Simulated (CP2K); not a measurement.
# CH5FNSn (SMILES C[NH][SnH][F]): PM6

Aim: the energy difference between two shapes of CH5FNSn at PM6, from 2 runs. The job is set up through an ASE script.

The calculation is run with CP2K 2026.2.

3 further runs of the same task are left out: 3 set aside as unsound or not needed.

## 1. Starting point

CH5FNSn: 9 atoms, total charge 0, spin state doublet. As SMILES, `C[NH][SnH][F]`. Geometry: a GFN2-xTB relaxation, a rough one for these elements and not checked as a minimum. This is one conformer, not always the lowest.

Bond lengths: C1–N2 1.433 Å, N2–Sn3 2.336 Å, Sn3–F4 2.075 Å, C1–H5 1.097 Å, C1–H6 1.096 Å, C1–H7 1.089 Å, N2–H8 1.021 Å. Angles: C1–N2–Sn3 121.8°, N2–Sn3–F4 92.7°, C1–N2–H8 109.0°, Sn3–N2–H8 113.4°, N2–C1–H5 108.8°, N2–C1–H6 113.7°, N2–C1–H7 109.1°, H5–C1–H6 107.2°, H5–C1–H7 107.9°, H6–C1–H7 109.9°.

## 2. Energy and gradient at PM6

molecule.xyz reads:

```xyz
9

C     -0.202150     0.660170    -1.198220
N     -0.676520    -0.483390    -0.475610
Sn     0.290070    -1.153520     1.542720
F      2.138560    -0.358920     1.033560
H     -0.373960     0.498380    -2.269630
H     -0.708020     1.593460    -0.925740
H      0.871210     0.760120    -1.042110
H     -1.697020    -0.460820    -0.449650
H      0.357830    -1.055490     3.784670
```

cp2k_ase.py reads:

```python
import numpy as np
from ase.io import read
from ase.calculators.cp2k import CP2K

atoms = read("molecule.xyz")
atoms.set_cell([13.8, 12.7, 16.1])
atoms.center()
template = """
&FORCE_EVAL
 METHOD QS
 &DFT
  CHARGE 0
  MULTIPLICITY 2
  LSD T
  &QS
   METHOD PM6
   EPS_DEFAULT 1.0E-10
   &SE
    &COULOMB
     CUTOFF [angstrom] 50
     RC_RANGE [angstrom] 0
    &END COULOMB
    &EXCHANGE
     CUTOFF [angstrom] 50
     RC_RANGE [angstrom] 0
    &END EXCHANGE
   &END SE
  &END QS
  &POISSON
   PERIODIC NONE
   POISSON_SOLVER ANALYTIC
  &END POISSON
  &SCF
   SCF_GUESS ATOMIC
   EPS_SCF 1.0E-07
   MAX_SCF 80
   ADDED_MOS 4
   &DIAGONALIZATION
    ALGORITHM STANDARD
   &END DIAGONALIZATION
   &MIXING
    METHOD DIRECT_P_MIXING
    ALPHA 0.4
   &END MIXING
  &END SCF
  &PRINT
   &MOMENTS
    PERIODIC F
    REFERENCE COM
    MAX_MOMENT 1
   &END MOMENTS
   &MO ON
    ENERGIES T
    OCCUPATION_NUMBERS T
    NDIGITS 6
    &EACH
     QS_SCF 0
    &END EACH
    ADD_LAST NUMERIC
   &END MO
   &HIRSHFELD OFF
   &END HIRSHFELD
  &END PRINT
 &END DFT
 &SUBSYS
 &END SUBSYS
&END FORCE_EVAL
"""
calc = CP2K(command="cp2k.psmp -s", label="qs", inp=template, basis_set=None, basis_set_file=None, potential_file=None, pseudo_potential=None, xc=None, cutoff=None, max_scf=None, charge=None, uks=False,
            force_eval_method=None, print_level="LOW", poisson_solver=None, stress_tensor=False)
atoms.calc = calc
print("E / eV:", round(atoms.get_potential_energy(), 6))
forces = atoms.get_forces()
print(np.array2string(forces, precision=5, suppress_small=True))
print("largest force / (eV/A): %.4f" % np.linalg.norm(forces, axis=1).max())
```

Started as:

```bash
$ OMP_NUM_THREADS=1 python cp2k_ase.py
```

Standard output:

```text
E / eV: -912.281376
[[ 0.43146  0.848   -0.12386]
 [-0.07141 -2.33255  3.0033 ]
 [ 0.22824  1.57767 -2.36615]
 [-1.28271 -0.56425  0.49277]
 [ 0.0403   0.02674 -0.38528]
 [ 0.07739  0.34076  0.00285]
 [ 0.47481  0.28626 -0.12654]
 [ 0.17028 -0.2064   0.32336]
 [-0.06835  0.02377 -0.82047]]
largest force / (eV/A): 3.8034
```

qs.out:

```text
CP2K| version string:                                       CP2K version 2026.2
 CP2K| Input file name                                                    qs.inp

[... 19 lines left out ...]
 *** WARNING in qs_kind_types.F:2264 :: Information provided in the input ***
[... 8 lines left out ...]
 *** WARNING in qs_kind_types.F:2264 :: Information provided in the input ***
[... 121 lines left out ...]
  Total energy [eV]:                                         -912.28137604505741
[... 29 lines left out ...]
 SE_DIPOLE| Moment [a.u.]           1.23577863       0.11891862      -0.86068522
[... 26 lines left out ...]
 dbcsr_finalize                    1683 11.2    0.005    0.005    0.019    0.019
[... 2 lines left out ...]
 -------------------------------------------------------------------------------
```

Run time: 1.5 s. Hardware: 1 thread of Arm Neoverse N1, shared host; peak memory 0.13 GiB.

## 3. The distorted shape, same level

molecule.xyz reads:

```xyz
9

C     -0.226518     0.703256    -1.211239
N     -0.643072    -0.507736    -0.448858
Sn     0.315827    -1.103460     1.544750
F      2.103115    -0.372883     1.029427
H     -0.360042     0.477431    -2.252784
H     -0.707685     1.603416    -0.944750
H      0.841295     0.767769    -1.059273
H     -1.700704    -0.480236    -0.408139
H      0.316642    -1.085831     3.792422
```

calc.py reads:

```python
import numpy as np
from ase.io import read
from ase.calculators.cp2k import CP2K

atoms = read("molecule.xyz")
atoms.set_cell([13.8, 12.7, 16.0])
atoms.center()
template = """
&FORCE_EVAL
  METHOD QUICKSTEP
  &DFT
    MULTIPLICITY 2
    UKS T
    &QS
      METHOD PM6
      EPS_DEFAULT 1.0E-10
      &SE
        &COULOMB
          CUTOFF [angstrom] 50
          RC_RANGE [angstrom] 0
        &END COULOMB
        &EXCHANGE
          CUTOFF [angstrom] 50
          RC_RANGE [angstrom] 0
        &END EXCHANGE
      &END SE
    &END QS
    &POISSON
      PERIODIC NONE
      POISSON_SOLVER ANALYTIC
    &END POISSON
    &SCF
      SCF_GUESS ATOMIC
      EPS_SCF 1.0E-07
      MAX_SCF 80
      ADDED_MOS 4
      &DIAGONALIZATION
        ALGORITHM STANDARD
      &END DIAGONALIZATION
      &MIXING
        METHOD DIRECT_P_MIXING
        ALPHA 0.4
      &END MIXING
    &END SCF
    &PRINT
      &MOMENTS
        PERIODIC F
        REFERENCE COM
        MAX_MOMENT 1
      &END MOMENTS
      &MO ON
        ENERGIES T
        OCCUPATION_NUMBERS T
        NDIGITS 6
        &EACH
          QS_SCF 0
        &END EACH
        ADD_LAST NUMERIC
      &END MO
      &HIRSHFELD OFF
      &END HIRSHFELD
    &END PRINT
  &END DFT
  &SUBSYS
  &END SUBSYS
&END FORCE_EVAL
"""
cp2k = CP2K(command="cp2k.psmp -s", label="calc", inp=template, basis_set=None, basis_set_file=None, potential_file=None, pseudo_potential=None, xc=None, cutoff=None, max_scf=None, charge=None, uks=False,
            force_eval_method=None, print_level="LOW", poisson_solver=None, stress_tensor=False)
atoms.calc = cp2k
print("E / eV:", round(atoms.get_potential_energy(), 6))
forces = atoms.get_forces()
print(np.array2string(forces, precision=5, suppress_small=True))
print("largest force / (eV/A): %.4f" % np.linalg.norm(forces, axis=1).max())
```

Started as:

```bash
$ OMP_NUM_THREADS=1 python calc.py
```

Standard output:

```text
E / eV: -912.389781
[[ 0.63299 -1.67872  1.01915]
 [-0.81999 -0.35148  1.93478]
 [-0.90567  0.86511 -1.93437]
 [-0.07522 -0.02586  0.17593]
 [-0.23983  0.0197  -0.88601]
 [-0.47569  0.88178  0.26235]
 [ 0.79726  0.51035 -0.07804]
 [ 1.12374 -0.28332  0.261  ]
 [-0.0376   0.06243 -0.75477]]
largest force / (eV/A): 2.3044
```

calc.out:

```text
CP2K| version string:                                       CP2K version 2026.2
 CP2K| Input file name                                                  calc.inp

[... 19 lines left out ...]
 *** WARNING in qs_kind_types.F:2264 :: Information provided in the input ***
[... 8 lines left out ...]
 *** WARNING in qs_kind_types.F:2264 :: Information provided in the input ***
[... 118 lines left out ...]
  Total energy [eV]:                                         -912.38978098963184
[... 29 lines left out ...]
 SE_DIPOLE| Moment [a.u.]           1.10560508      -0.00513398      -0.78799423
[... 26 lines left out ...]
 dbcsr_finalize                    1581 11.2    0.005    0.005    0.017    0.017
[... 2 lines left out ...]
 -------------------------------------------------------------------------------
```

Wall time 1.4 s (1 thread of Arm Neoverse N1, shared host); peak memory 0.14 GiB.

## 4. Results

At PM6:

| quantity | value |
| --- | --- |
| first shape: total energy | -33.52573 Eh |
| first shape: dipole moment | 3.84 D |
| first shape: HOMO energy (highest over α and β) | -8.14 eV |
| first shape: LUMO energy (lowest over α and β) | -1.34 eV |
| first shape: heat of formation | 26.8 kcal/mol |
| distorted shape: total energy | -33.52971 Eh |
| distorted shape: dipole moment | 3.45 D |
| distorted shape: HOMO energy (highest over α and β) | -8.11 eV |
| distorted shape: LUMO energy (lowest over α and β) | -1.17 eV |
| distorted shape: heat of formation | 24.3 kcal/mol |
| energy change with the atoms displaced | -0.108 eV |

In words: With the atoms displaced the energy falls by 0.11 eV (10.5 kJ/mol). The first shape isn't relaxed at this level, so the change isn't measured from a minimum.
